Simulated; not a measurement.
# TbSe: one candidate of a structure search

Where does this trial cell of TbSe go when cell and atoms are let free?

Program: an electronic-structure code. Level of theory: DFT PBE, scalar-relativistic, plane waves, PAW; 4f electrons in the core of a trivalent norm-conserving potential. These are calculated values, not measurements.

**1. The starting structure**

Symmetry: Pm-3m, No. 221, cubic system. Conventional cell: a = 3.883 Å, b = 3.883 Å, c = 3.883 Å, α = 90.00°, β = 90.00°, γ = 90.00°. Tb (site symmetry m-3m) is surrounded by 8 Se at 3.36 Å. Se (site symmetry m-3m) has 8 Tb at 3.36 Å as nearest neighbours.

As a file:

```cif
data_structure
_symmetry_space_group_name_H-M 'P 1'
_symmetry_Int_Tables_number 1
_cell_length_a 3.8833
_cell_length_b 3.8833
_cell_length_c 3.8833
_cell_angle_alpha 90.000
_cell_angle_beta 90.000
_cell_angle_gamma 90.000
_cell_volume 58.56
loop_
_atom_site_label
_atom_site_type_symbol
_atom_site_fract_x
_atom_site_fract_y
_atom_site_fract_z
_atom_site_occupancy
Tb1 Tb 0.50000 0.50000 0.50000 1
Se1 Se 0.00000 0.00000 0.00000 1
```

A structure generator made this guess: species swapped into a database cell of FeRh (Pm-3m, No. 221), with Se on the Fe sites and Tb on the Rh sites. Lengths come from tabulated atomic sizes and are only a guess.

**2. Probe: one point on a coarse mesh**

File input.yaml:

```yaml
crystal:
  lattice:
    - [3.88328937, 0.0, 0.0]
    - [0.0, 3.88328937, 0.0]
    - [0.0, 0.0, 3.88328937]
  atoms:
    - { symbol: Tb, position: [0.5, 0.5, 0.5] }
    - { symbol: Se, position: [0.0, 0.0, 0.0] }
basis:
  ecutwfc: 690
kpoints:
  mp_grid: { grid: [4, 4, 4] }
hamiltonian:
  xc: pbe
  pseudopotentials:
    kind: paw
    paw: { Tb: "pseudopotentials/pbe/nc/lanthanide_3plus/Tb.nc.paw" }
scf:
  occupations: { method: gaussian, width: 0.1 }
  lower_state_search: "off"
output:
  forces: true
  stress: true
  eigenvalues: true
```

The run is started by

```sh
> dft run input.yaml --threads 1 --pin off --max-ram 2560MiB --backend cpu --events-out ev --progress --plain --runs-dir out
```

The session goes on with these runs: a loose first relaxation; another rough relaxation; relaxation on the finer mesh.

Before running it: what results should come out? Wanted: conventional cell; volume; energy over the elements; gap on the mesh.

**Answer**, as computed:

| quantity | value |
| --- | --- |
| symmetry at the end (tolerance 0.05 Å) | space group Pm-3m (No. 221) |
| conventional cell | a = 3.550 Å, b = 3.550 Å, c = 3.550 Å, α = 90.00°, β = 90.00°, γ = 90.00° |
| volume | 22.37 Å³/atom |
| energy over the elements | -1.54 eV/atom |
| gap on the mesh | none (metal) |

The space group Pm-3m (No. 221) is kept, and the volume per atom shrinks by 23.6 % from the first guess. It lies below the elements, which doesn't yet make it stable: competing phases were not computed in this session. No finished test with a distortion of lower symmetry is shown, so the end may be a saddle point. Spin-orbit coupling is left out for Tb. Spin polarisation is off in the runs that give these values; a magnetic solution could lie lower. The lanthanide's 4f electrons sit in the core of its potential, so it is trivalent by construction and shows no f bands or moments.

Wall time of the runs with 2 atoms in the input, where recorded: PBE single point, 1.5 s; PBE cell relaxation (3 runs), 3.5 to 29 s each. They ran on one thread of Intel Xeon Platinum 8375C (Ice Lake). The times give a sense of scale, and aren't a controlled comparison. The hosts were shared with other jobs. The program was a development build.
